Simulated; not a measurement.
# Au started in the widest void in zincblende GaP, 65 atoms, charge +1, part 2 of 2

PAW.

### 5 HSE06 on the same atoms

File in.yaml:

```yaml
crystal:
  lattice:
    - [10.876976, 0.000000, 0.000000]
    - [0.000000, 10.876976, 0.000000]
    - [0.000000, 0.000000, 10.876976]
  atoms:
    - { symbol: Ga, position: [0.998301, 0.000217, 0.996205] }
    - { symbol: Ga, position: [0.999258, 0.000938, 0.496944] }
    - { symbol: Ga, position: [0.999781, 0.501008, 0.996854] }
    - { symbol: Ga, position: [0.999712, 0.501175, 0.497251] }
    - { symbol: Ga, position: [0.499325, 0.000944, 0.996962] }
    - { symbol: Ga, position: [0.498153, 0.993572, 0.496517] }
    - { symbol: Ga, position: [0.499572, 0.501149, 0.997406] }
    - { symbol: Ga, position: [0.500717, 0.508240, 0.497748] }
    - { symbol: Ga, position: [0.249332, 0.250905, 0.996974] }
    - { symbol: Ga, position: [0.242045, 0.249751, 0.496404] }
    - { symbol: Ga, position: [0.248617, 0.749866, 0.996146] }
    - { symbol: Ga, position: [0.249322, 0.750849, 0.496947] }
    - { symbol: Ga, position: [0.749514, 0.251166, 0.997399] }
    - { symbol: Ga, position: [0.756707, 0.252317, 0.497864] }
    - { symbol: Ga, position: [0.749425, 0.751317, 0.996924] }
    - { symbol: Ga, position: [0.749542, 0.751299, 0.497252] }
    - { symbol: Ga, position: [0.239050, 0.990554, 0.236340] }
    - { symbol: Ga, position: [0.248880, 0.000523, 0.748115] }
    - { symbol: Ga, position: [0.248919, 0.501699, 0.246968] }
    - { symbol: Ga, position: [0.243780, 0.506819, 0.752721] }
    - { symbol: Ga, position: [0.750045, 0.000573, 0.246978] }
    - { symbol: Ga, position: [0.755490, 0.995097, 0.752894] }
    - { symbol: Ga, position: [0.756409, 0.507908, 0.239838] }
    - { symbol: Ga, position: [0.750521, 0.502155, 0.748465] }
    - { symbol: Ga, position: [0.999248, 0.250883, 0.247118] }
    - { symbol: Ga, position: [0.999700, 0.251115, 0.747430] }
    - { symbol: Ga, position: [0.998539, 0.750162, 0.246248] }
    - { symbol: Ga, position: [0.999483, 0.750952, 0.747065] }
    - { symbol: Ga, position: [0.498561, 0.250274, 0.239113] }
    - { symbol: Ga, position: [0.500133, 0.251621, 0.754061] }
    - { symbol: Ga, position: [0.499307, 0.750826, 0.247114] }
    - { symbol: Ga, position: [0.499521, 0.751292, 0.747432] }
    - { symbol: P, position: [0.121839, 0.126499, 0.119577] }
    - { symbol: P, position: [0.123120, 0.124311, 0.623534] }
    - { symbol: P, position: [0.124067, 0.625777, 0.121806] }
    - { symbol: P, position: [0.123455, 0.626922, 0.621306] }
    - { symbol: P, position: [0.625707, 0.124371, 0.121049] }
    - { symbol: P, position: [0.630633, 0.121769, 0.628768] }
    - { symbol: P, position: [0.623593, 0.627345, 0.120688] }
    - { symbol: P, position: [0.626308, 0.627700, 0.624148] }
    - { symbol: P, position: [0.372706, 0.377382, 0.121013] }
    - { symbol: P, position: [0.370356, 0.381958, 0.628411] }
    - { symbol: P, position: [0.374945, 0.873377, 0.119516] }
    - { symbol: P, position: [0.372664, 0.874717, 0.623576] }
    - { symbol: P, position: [0.875819, 0.375146, 0.120621] }
    - { symbol: P, position: [0.876119, 0.377967, 0.624185] }
    - { symbol: P, position: [0.874143, 0.875702, 0.121836] }
    - { symbol: P, position: [0.875457, 0.874911, 0.621284] }
    - { symbol: P, position: [0.363016, 0.114773, 0.361721] }
    - { symbol: P, position: [0.373307, 0.124911, 0.873002] }
    - { symbol: P, position: [0.373420, 0.626667, 0.371160] }
    - { symbol: P, position: [0.375327, 0.626436, 0.872685] }
    - { symbol: P, position: [0.875033, 0.125042, 0.371178] }
    - { symbol: P, position: [0.874884, 0.126919, 0.872741] }
    - { symbol: P, position: [0.875139, 0.626747, 0.372982] }
    - { symbol: P, position: [0.875045, 0.626632, 0.872741] }
    - { symbol: P, position: [0.123285, 0.377045, 0.370780] }
    - { symbol: P, position: [0.123640, 0.375242, 0.872893] }
    - { symbol: P, position: [0.122055, 0.873656, 0.372405] }
    - { symbol: P, position: [0.123898, 0.875504, 0.872132] }
    - { symbol: P, position: [0.632372, 0.384055, 0.367007] }
    - { symbol: P, position: [0.626125, 0.377746, 0.873722] }
    - { symbol: P, position: [0.625414, 0.874916, 0.370796] }
    - { symbol: P, position: [0.623666, 0.875162, 0.872957] }
    - { symbol: Au, position: [0.494983, 0.245687, 0.487585] }
  symmetry: { detect: false }
kpoints:
  mp_grid: { grid: [1, 1, 1], shift: [0.25, 0.25, 0.25] }
hamiltonian:
  xc: hse06
total_charge: 1
scf:
  occupations: { method: fermi_dirac, width: 0.01 }
output:
  forces: true
  eigenvalues: true
  populations: true
  charged_corrections: { epsilon: 11.1 }
  eigenstates: { kpoints: [[0.25, 0.25, 0.25]], e_range: [-6.0, 6.0], localisation: true }
```

Started as:

```
$ dft run in.yaml --threads 8 --pin off --max-ram 118750MiB --runs-dir r --events-out ev --progress --plain --backend cuda --devices 0, --max-vram 170GiB
```

The log of this run was not kept. Its report gave:

| item | value |
| --- | --- |
| plane waves | 25269 |
| k points | 1 |
| bands | 362 |
| electrons | 594 |
| SCF iterations | 27 |
| outer exchange loops | 3 |
| free energy (eV) | -158456.7641 |
| E at zero smearing (eV) | -158456.7641 |
| Fermi energy (eV) | 8.020 |
| largest force (eV/Å) | 0.073 on atom 49 |
| monopole term (eV) | 0.169 |

Wall time 25 s (1 × NVIDIA GB200 with 8 threads of Arm Neoverse-V2, shared host); peak host memory 4.2 GiB.

Spacing of the frontier levels at the single k point (¼, ¼, ¼): 2.31 eV (6.863 to 9.174 eV).

The states next to the gap (eigenstates.tsv), from the top filled level:

| level (eV) | spin | filling | atoms sharing it | main element | its share | largest atom |
| --- | --- | --- | --- | --- | --- | --- |
| -0.40 | both | 2.00 | 35.6 | P | 0.69 | – |
| -0.40 | both | 2.00 | 35.9 | P | 0.69 | – |
| -0.01 | both | 2.00 | 49.9 | P | 0.72 | – |
| 0.00 | both | 2.00 | 49.1 | P | 0.72 | – |
| 2.31 | both | 0.00 | 21.4 | Ga | 0.43 | Au65 (0.15) |
| 2.80 | both | 0.00 | 63.5 | Ga | 0.53 | – |
| 2.80 | both | 0.00 | 63.5 | Ga | 0.53 | – |
| 2.83 | both | 0.00 | 53.0 | Ga | 0.52 | – |

### 6 Outcome

What follows sums up all 2 parts.

| level | time | top filled to lowest empty (eV) |
| --- | --- | --- |
| PBEsol, relaxation | 13 s (GPU) | 1.64 |
| HSE06 | 24 s (GPU) | 2.50 |
| HSE06, at the band's top | 25 s (GPU) | 2.31 |

```
                   quantity                              value
                 relaxation  17 recorded steps, 2.11 eV gained
              largest shift                      1.37 Å (Au65)
barrier forwards, backwards                      0.05, 0.05 eV
                       jump                       Au by 1.52 Å
            band iterations                                 10
    top less start by HSE06                            0.07 eV
```

**What this shows.** The relaxation lowers the energy by 2.11 eV; the largest shift is 1.37 Å (Au65). The PBEsol barrier is 0.05 eV forwards and 0.05 eV back, about 2 times kT at 300 K, without charge corrections. The cell's size and k points aren't converged for it. The program's check left the order of the top open. On the same two geometries HSE06 gives 0.07 eV. At the same k points, PBEsol gives a spacing 0.85 eV smaller than the 2.50 eV of HSE06. In a defect cell this spacing can involve defect levels, so it need not be the gap. No spin–orbit coupling is included; with elements this heavy it would shift the edges.
